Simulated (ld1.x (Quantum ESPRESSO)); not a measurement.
# Pseudopotential generation for samarium: PAW, PBE

Aim: build the potential from the settings below, then test how well it stands in for the atom: other configurations, scattering, ghost states and the plane-wave cutoff that it needs.

Program: ld1.x (Quantum ESPRESSO) 7.5. Reference atom: PBE, scalar-relativistic, spherical and spin-unpolarised. All values are calculated.

## Step 1: The atom and the settings

The settings as typed:

- element: samarium (Sm, Z = 62)
- type: PAW
- frozen core: [Kr] 4d10
- valence charge: 16
- reference configuration: 4f6 5s2 5p6 5d0 6s2 6p0
- partial waves: 5s (bound): rcut 1.80, rcutus 2.20 bohr; 6s (bound): rcut 1.80, rcutus 2.20 bohr; 5p (bound): rcut 2.45, rcutus 2.80 bohr; 6p (bound, empty): rcut 2.45, rcutus 2.80 bohr; 5d (bound, empty): rcut 2.60, rcutus 3.00 bohr; 5d channel at 3.85 Ry: rcut 2.60, rcutus 3.00 bohr; 4f (bound): rcut 0.75, rcutus 0.95 bohr; 4f channel at 2.55 Ry: rcut 0.75, rcutus 0.95 bohr
- local potential: all-electron potential smoothed inside 1.35 bohr (lloc = -1)
- core correction: Bessel-smoothed model core inside 0.50 bohr
- augmentation charge: BESSEL, radius 0.60 bohr

The nodes and maxima of the atom's own shells, from an earlier all-electron run, set the scale for the radii.

All-electron outer shells of the reference configuration (PBE, scalar-relativistic, ld1.x):

```
shell  level (eV)  outermost node (bohr)  outermost maximum (bohr)
   4p     -247.47                   0.30                      0.56
   4d     -128.80                   0.28                      0.59
   5s      -43.27                   0.69                      1.27
   5p      -23.23                   0.73                      1.43
   6s       -3.58                   1.70                      3.66
   4f       -2.47                      –                      0.61
   5d       -1.68                   0.84                      2.17
   6p       -1.21                   2.06                      4.94
```

## Step 2: Generating the potential

Sm.in reads:

```
 &input
   title='Sm', zed=62., rel=1, dft='PBE', iswitch=3,
   config='[Xe] 4f6 5d0 6s2 6p0',
   nld=4, rlderiv=3.25, eminld=-5.0, emaxld=5.0, deld=0.02
 /
 &inputp
   pseudotype=3, lpaw=.true., tm=.true., lloc=-1, rcloc=1.35,
   nlcc=.true., new_core_ps=.true., rcore=0.50,
   which_augfun='BESSEL', rmatch_augfun=0.60,
   file_pseudopw='Sm.UPF', file_wfcaegen='ae.wfc', file_wfcncgen='nc.wfc', file_beta='beta', file_chi='chi', file_wfcusgen='us.wfc'
 /
8
5S  1  0   2.00   0.00  1.80  2.20  0.0
6S  2  0   2.00   0.00  1.80  2.20  0.0
5P  2  1   6.00   0.00  2.45  2.80  0.0
6P  3  1   0.00   0.00  2.45  2.80  0.0
5D  3  2   0.00   0.00  2.60  3.00  0.0
5D  3  2   0.00   3.85  2.60  3.00  0.0
4F  4  3   6.00   0.00  0.75  0.95  0.0
4F  4  3   0.00   2.55  0.75  0.95  0.0
 &test
   configts(1)='4f6 5s2 5p6 5d0 6s2 6p0'
 /
```

On the command line:

```sh
$ ld1.x < Sm.in > Sm.out
```

The output, Sm.out (without the banner and most projector matrices):

```text
     Program LD1 v.7.5
     --------------------------- All-electron run ----------------------------

     Sm
     scalar relativistic calculation

     atomic number is 62.00
     dft =PBE   lsd =0 sic =0 latt =0  beta=0.20 tr2=1.0E-14
     Exchange-correlation= PBE
                           (   1   4   3   4   0   0   0)
     mesh =1259 r(mesh) =  99.27220 a.u. xmin = -7.00 dx = 0.01250
     1 Ry =  13.60569312 eV, c = 137.03599908

     n l     nl                  e(Ry)          e(Ha)          e(eV)
     1 0     1S 1( 2.00)     -3430.9348     -1715.4674    -46680.2466
     2 0     2S 1( 2.00)      -560.6449      -280.3224     -7627.9623
     2 1     2P 1( 6.00)      -500.0836      -250.0418     -6803.9843
     3 0     3S 1( 2.00)      -122.8350       -61.4175     -1671.2552
     3 1     3P 1( 6.00)      -103.9062       -51.9531     -1413.7157
     4 0     4S 1( 2.00)       -24.4078       -12.2039      -332.0844
     4 1     4P 1( 6.00)       -18.1886        -9.0943      -247.4685
     3 2     3D 1(10.00)       -78.2939       -39.1469     -1065.2424
     5 0     5S 1( 2.00)        -3.1802        -1.5901       -43.2685
     5 1     5P 1( 6.00)        -1.7074        -0.8537       -23.2302
     4 2     4D 1(10.00)        -9.4665        -4.7333      -128.7985
     4 3     4F 1( 6.00)        -0.1815        -0.0908        -2.4700
     5 2     5D 1( 0.00)        -0.1236        -0.0618        -1.6818
     6 0     6S 1( 2.00)        -0.2633        -0.1316        -3.5822
     6 1     6P 1( 0.00)        -0.0888        -0.0444        -1.2080

     final scf error:  7.6E-15 reached in  28 iterations

     Etot =  -20854.432852 Ry,  -10427.216426 Ha, -283739.013644 eV

     Ekin =   22293.799342 Ry,   11146.899671 Ha,  303322.592399 eV
     Encl =  -50769.955657 Ry,  -25384.977828 Ha, -690760.436536 eV
     Eh   =    8092.225354 Ry,    4046.112677 Ha,  110100.334843 eV
     Exc  =    -470.501892 Ry,    -235.250946 Ha,   -6401.504350 eV

     normalization and overlap integrals

     s(1S/1S) =  1.000000  <r> =   0.0227  <r2> =    0.0007  r(max) =   0.0144
     s(2S/2S) =  1.000000  <r> =   0.0970  <r2> =    0.0111  r(max) =   0.0819
     s(2P/2P) =  1.000000  <r> =   0.0855  <r2> =    0.0089  r(max) =   0.0662
     s(3S/3S) =  1.000000  <r> =   0.2549  <r2> =    0.0742  r(max) =   0.2341
     s(3P/3P) =  1.000000  <r> =   0.2533  <r2> =    0.0743  r(max) =   0.2283
     s(4S/4S) =  1.000000  <r> =   0.5791  <r2> =    0.3785  r(max) =   0.5408
     s(4P/4P) =  1.000000  <r> =   0.6132  <r2> =    0.4276  r(max) =   0.5615
     s(3D/3D) =  1.000000  <r> =   0.2310  <r2> =    0.0627  r(max) =   0.1869
     s(5S/5S) =  1.000000  <r> =   1.4099  <r2> =    2.2375  r(max) =   1.2654
     s(5P/5P) =  1.000000  <r> =   1.6611  <r2> =    3.1415  r(max) =   1.4339
     s(4D/4D) =  1.000000  <r> =   0.6707  <r2> =    0.5221  r(max) =   0.5903
     s(4F/4F) =  1.000000  <r> =   1.0194  <r2> =    1.4728  r(max) =   0.6129
     s(5D/5D) =  1.000000  <r> =   3.3473  <r2> =   14.1568  r(max) =   2.1660
     s(6S/6S) =  1.000000  <r> =   4.3206  <r2> =   21.2266  r(max) =   3.6615
     s(6P/6P) =  1.000000  <r> =   6.0658  <r2> =   42.3694  r(max) =   4.9425

     ------------------------ End of All-electron run ------------------------

     --------------------- Generating PAW atomic setup --------------------

      Generating local potential from pseudized AE potential:
      Matching radius rcloc =   1.3500

      Local pseudo, rcloc= 1.347 Estimated cut-off energy=    13.66 Ry

      Computing core charge for nlcc:

       r > 0.50 : true rho core
      Core charge pseudized with two Bessel functions
      Integrated core pseudo-charge :  21.17
      Wfc-us  5S rcutus= 2.221  Estimated cut-off energy=    11.13 Ry
      Wfc-us  6S rcutus= 2.221  Estimated cut-off energy=    22.26 Ry
      Wfc-us  5P rcutus= 2.781  Estimated cut-off energy=    11.14 Ry
      Wfc-us  6P rcutus= 2.781  Estimated cut-off energy=    20.75 Ry
      Wfc-us  5D rcutus= 2.998  Estimated cut-off energy=    12.61 Ry
      Wfc-us  5D rcutus= 2.998  Estimated cut-off energy=    13.89 Ry
      Wfc-us  4F rcutus= 0.949  Estimated cut-off energy=   172.69 Ry
      Wfc-us  4F rcutus= 0.949  Estimated cut-off energy=   189.50 Ry

     Required augmentation: BESSEL   radius:    0.600000
     Suggested rho cutoff for augmentation: 422.04 Ry

     Estimated PAW energy = -603.836894 Ryd

     The PAW screened D coefficients
    13.11475     5.85604     0.00000     0.00000     0.00000     0.00000
     0.00000     0.00000
     5.85604     2.55444     0.00000     0.00000     0.00000     0.00000
     0.00000     0.00000
     0.00000     0.00000     0.78178     1.31073     0.00000     0.00000
     0.00000     0.00000
     0.00000     0.00000     1.31073     0.88516     0.00000     0.00000
     0.00000     0.00000
     0.00000     0.00000     0.00000     0.00000     0.10791     0.09969
     0.00000     0.00000
     0.00000     0.00000     0.00000     0.00000     0.09969     0.53787
     0.00000     0.00000
     0.00000     0.00000     0.00000     0.00000     0.00000     0.00000
    -6.01538    -3.87382
     0.00000     0.00000     0.00000     0.00000     0.00000     0.00000
    -3.87382    -2.46717

     The PAW descreened D coefficients (US)
    -7.29737    -4.16927     0.00000     0.00000     0.00000     0.00000
     0.00000     0.00000
    -4.16927    -2.11031     0.00000     0.00000     0.00000     0.00000
     0.00000     0.00000
     0.00000     0.00000     8.65548    -3.74013     0.00000     0.00000
     0.00000     0.00000
     0.00000     0.00000    -3.74013    -3.78918     0.00000     0.00000
     0.00000     0.00000
     0.00000     0.00000     0.00000     0.00000     2.36519     4.97043
     0.00000     0.00000
     0.00000     0.00000     0.00000     0.00000     4.97043     3.90320
     0.00000     0.00000
     0.00000     0.00000     0.00000     0.00000     0.00000     0.00000
     0.64690     1.11869
     0.00000     0.00000     0.00000     0.00000     0.00000     0.00000
     1.11869     1.37017

     ------------------- End of pseudopotential generation -------------------

     [... the all-electron block is printed once more ...]


     Computing logarithmic derivative in   3.25156
     Computing logarithmic derivative in   3.25156
     Computing the partial wave expansion
     R is outside the sphere for l=    0 j= 0.00
     R is outside the sphere for l=    0 j= 0.00
     R is outside the sphere for l=    1 j= 0.00
     R is outside the sphere for l=    1 j= 0.00
     R is outside the sphere for l=    2 j= 0.00
     R is outside the sphere for l=    2 j= 0.00
     R is outside the sphere for l=    3 j= 0.00
     R is outside the sphere for l=    3 j= 0.00

     ---------------------- Testing the pseudopotential ----------------------

     Sm
     scalar relativistic calculation

     atomic number is 62.00   valence charge is 16.00
     dft = SLA  PW   PBX  PBC   lsd =0 sic =0 latt =0  beta=0.20 tr2=1.0E-14
     mesh =1259 r(mesh) =  99.27220 xmin = -7.00 dx = 0.01250

     n l     nl             e AE (Ry)        e PS (Ry)    De AE-PS (Ry)
     4 3     4F   1( 6.00)       -0.18154       -0.18161        0.00007
     1 0     5S   1( 2.00)       -3.18018       -3.18008       -0.00010
     2 1     5P   1( 6.00)       -1.70739       -1.70742        0.00003
     3 2     5D   1( 0.00)       -0.12361       -0.12365        0.00004
     2 0     6S   1( 2.00)       -0.26329       -0.26330        0.00001
     3 1     6P   1( 0.00)       -0.08879       -0.08881        0.00002

     eps = 3.2E-15  iter = 31

     Etot =  -20854.432852 Ry,  -10427.216426 Ha, -283739.013644 eV
     Etotps =  -603.836849 Ry,    -301.918425 Ha,   -8215.618870 eV

     Ekin =     315.309311 Ry,     157.654656 Ha,    4290.001731 eV
     Encl =    -597.409170 Ry,    -298.704585 Ha,   -8128.165830 eV
     Ehrt =     148.764726 Ry,      74.382363 Ha,    2024.047211 eV
     Ecxc =    -470.501717 Ry,    -235.250859 Ha,   -6401.501982 eV
     (Ecc =     -64.499516 Ry,     -32.249758 Ha,    -877.560627 eV)

     ---------------------- End of pseudopotential test ----------------------
```

Wall time 2.1 s (1 thread of Intel Xeon 6975P-C, shared host). This counts the later configuration tests of the new file too.

Partial waves on a coarse radial grid (AE all-electron, PS pseudo):

```
r (bohr)   4f AE   4f PS    6p AE    6p PS
   0.150  0.1714  0.0121   0.0579   0.0187
   0.300  0.6197  0.1500  -0.0102   0.0715
   0.450  0.9162  0.4911  -0.1007   0.1489
   0.600  1.0037  0.8394  -0.0691   0.2373
   0.750  0.9679  0.9544   0.0170   0.3213
   0.900  0.8820  0.8824   0.0986   0.3869
   1.050  0.7835  0.7835   0.1531   0.4235
   1.200  0.6885  0.6885   0.1773   0.4261
   1.350  0.6022  0.6022   0.1759   0.3953
   1.500  0.5258  0.5258   0.1553   0.3370
   1.650  0.4591  0.4591   0.1216   0.2602
   1.800  0.4013  0.4013   0.0799   0.1754
   1.950  0.3516  0.3516   0.0340   0.0918
   2.100  0.3088  0.3088  -0.0134   0.0161
   2.250  0.2719  0.2719  -0.0604  -0.0487
   2.400  0.2403  0.2403  -0.1058  -0.1027
   2.550  0.2130  0.2130  -0.1488  -0.1485
   2.700  0.1895  0.1895  -0.1889  -0.1889
   2.850  0.1692  0.1692  -0.2260  -0.2260
   3.000  0.1516  0.1516  -0.2600  -0.2600
   3.150  0.1362  0.1362  -0.2908  -0.2908
   3.300  0.1229  0.1229  -0.3186  -0.3186
   3.450  0.1111  0.1111  -0.3435  -0.3435
   3.600  0.1008  0.1008  -0.3655  -0.3655
   3.750  0.0917  0.0917  -0.3846  -0.3846
   3.900  0.0835  0.0835  -0.4010  -0.4010
```

## Step 3: Configuration tests

Sm.test.in reads:

```
 &input
   title='Sm', zed=62., rel=1, dft='PBE', iswitch=2,
   config='[Xe] 4f6 5d0 6s2 6p0'
 /
 &test
   file_pseudo='Sm.UPF', nconf=8,
   configts(1)='4f6 5s2 5p6 5d0 6s2 6p0',
   configts(2)='4f6 5s2 5p6 5d0 6s1 6p0',
   configts(3)='4f6 5s2 5p6 5d0 6s0 6p0',
   configts(4)='4f5 5s2 5p6 5d0 6s0 6p0',
   configts(5)='4f6 5s2 5p6 5d1 6s1 6p0',
   configts(6)='4f5 5s2 5p6 5d0 6s2 6p0',
   configts(7)='4f5 5s2 5p6 5d1 6s1 6p0',
   configts(8)='4f6 5s2 5p6 5d1 6s0 6p0'
 /
```

On the command line:

```sh
$ ld1.x < Sm.test.in > Sm.test.out
```

Sm.test.out, the pseudopotential blocks:

```text
     ---------------------- Testing the pseudopotential ----------------------

     Sm
     scalar relativistic calculation

     atomic number is 62.00   valence charge is 16.00
     dft =SLA  PW   PBX  PBC   lsd =0 sic =0 latt =0  beta=0.20 tr2=1.0E-14
     mesh =1259 r(mesh) =  99.27220 xmin = -7.00 dx = 0.01250

     n l     nl             e AE (Ry)        e PS (Ry)    De AE-PS (Ry)
     4 3     4F   1( 6.00)       -0.18154       -0.18161        0.00007
     1 0     5S   1( 2.00)       -3.18018       -3.18008       -0.00010
     2 1     5P   1( 6.00)       -1.70739       -1.70742        0.00003
     3 2     5D   1( 0.00)       -0.12361       -0.12365        0.00004
     2 0     6S   1( 2.00)       -0.26329       -0.26330        0.00001
     3 1     6P   1( 0.00)       -0.08879       -0.08881        0.00002

     eps = 8.7E-16  iter = 31

     Etot =  -20854.432852 Ry,  -10427.216426 Ha, -283739.013644 eV
     Etotps =  -603.836849 Ry,    -301.918425 Ha,   -8215.618867 eV

     Ekin =     315.309313 Ry,     157.654657 Ha,    4290.001757 eV
     Encl =    -597.409171 Ry,    -298.704586 Ha,   -8128.165853 eV
     Ehrt =     148.764726 Ry,      74.382363 Ha,    2024.047211 eV
     Ecxc =    -470.501718 Ry,    -235.250859 Ha,   -6401.501982 eV
     (Ecc =     -64.499516 Ry,     -32.249758 Ha,    -877.560627 eV)

     ---------------------- End of pseudopotential test ----------------------
```

7 tests gave no usable energy difference (4f6 5s2 5p6 5d0 6s1 6p0; 4f6 5s2 5p6 5d0 6s0 6p0; 4f5 5s2 5p6 5d0 6s0 6p0; 4f6 5s2 5p6 5d1 6s1 6p0; others); the test run stopped with "negative rho".

## Step 4: Logarithmic derivatives

Taken from the files of the generation run. The phase is arctan(r·u′/u) with u = r·R, unwrapped, with energies in Ry. A pole is an energy at which the radial function vanishes at the test radius. The pseudo phase is shifted by a multiple of π to meet the all-electron one at the reference energy. Levels narrower than the energy grid can be missing from the poles. Left out: p, where the overlap operator is not positive , so their phases aren't trusted. The last column is the largest difference on the grid between −1 and +1 Ry.

```tsv
channel	radius (bohr)	reference (Ry)	poles AE	poles PS	window around the reference with phases within 0.05 rad (Ry)	largest difference near zero (rad)
s	3.25	-0.26	-3.15, 1.80	-3.15, 1.81	below 4.2	0.000
d	3.25	-0.12	0.47, 4.87	0.47, 4.82	below 2.0	0.007
f	3.25	-0.18	-0.15, 2.87	-0.15, 2.87	the whole range	0.000
```

Phases (rad) along the scan:

```
E (Ry)    d AE    d PS    f AE    f PS
 -5.00   1.431   1.431   1.440   1.440
 -4.48   1.423   1.423   1.434   1.434
 -3.96   1.413   1.413   1.426   1.426
 -3.44   1.401   1.401   1.417   1.417
 -2.92   1.386   1.385   1.406   1.406
 -2.40   1.365   1.364   1.392   1.392
 -1.88   1.333   1.332   1.374   1.374
 -1.36   1.281   1.280   1.349   1.349
 -0.84   1.162   1.160   1.309   1.309
 -0.32   0.502   0.499   1.172   1.172
  0.20  -1.398  -1.400  -1.910  -1.910
  0.72  -1.657  -1.662  -2.141  -2.141
  1.24  -1.800  -1.810  -3.058  -3.058
  1.76  -2.034  -2.061  -4.291  -4.291
  2.28  -2.973  -3.077  -4.582  -4.582
  2.80  -4.225  -4.242  -4.701  -4.701
  3.32  -4.505  -4.506  -4.784  -4.784
  3.84  -4.610  -4.611  -4.876  -4.876
  4.36  -4.670  -4.671  -5.053  -5.053
  4.88  -4.713  -4.718  -5.894  -5.892
```

## Step 5: Plane-wave convergence, by spherical Bessel functions

This step uses the generator's waves and projectors in a separate script. Basis: spherical Bessel functions vanishing at 20 bohr, q² up to the cutoff; potential fixed at the reference.

No cutoffs are read. The overlap operator is not positive in p (lowest eigenvalue -0.455), so the test is not defined there. Ghost test: ghost state, bound below the all-electron valence or empty levels of the same l: s at -93.9 eV (p not tested).

## Step 6: Summary of results

| quantity | value |
| --- | --- |
| cutoffs | not determined |
| bound ghosts | s at -93.88 eV |
| configuration tests | no usable energy difference |
| largest phase difference near zero energy, channels read | 0.007 rad |
| lowest eigenvalue of the overlap (Bessel basis) | -0.455 (p) |

In words: It has a bound ghost (s), a state that the atom doesn't have, and that rules the file out. The overlap operator is not positive definite in p, so a plane-wave run would break down once the basis is large enough. The test run broke off, so later configurations gave nothing; no test gave an energy difference. No cutoffs are read. Near zero energy the phases of the channels with partial waves that could be evaluated agree within 0.007 rad.
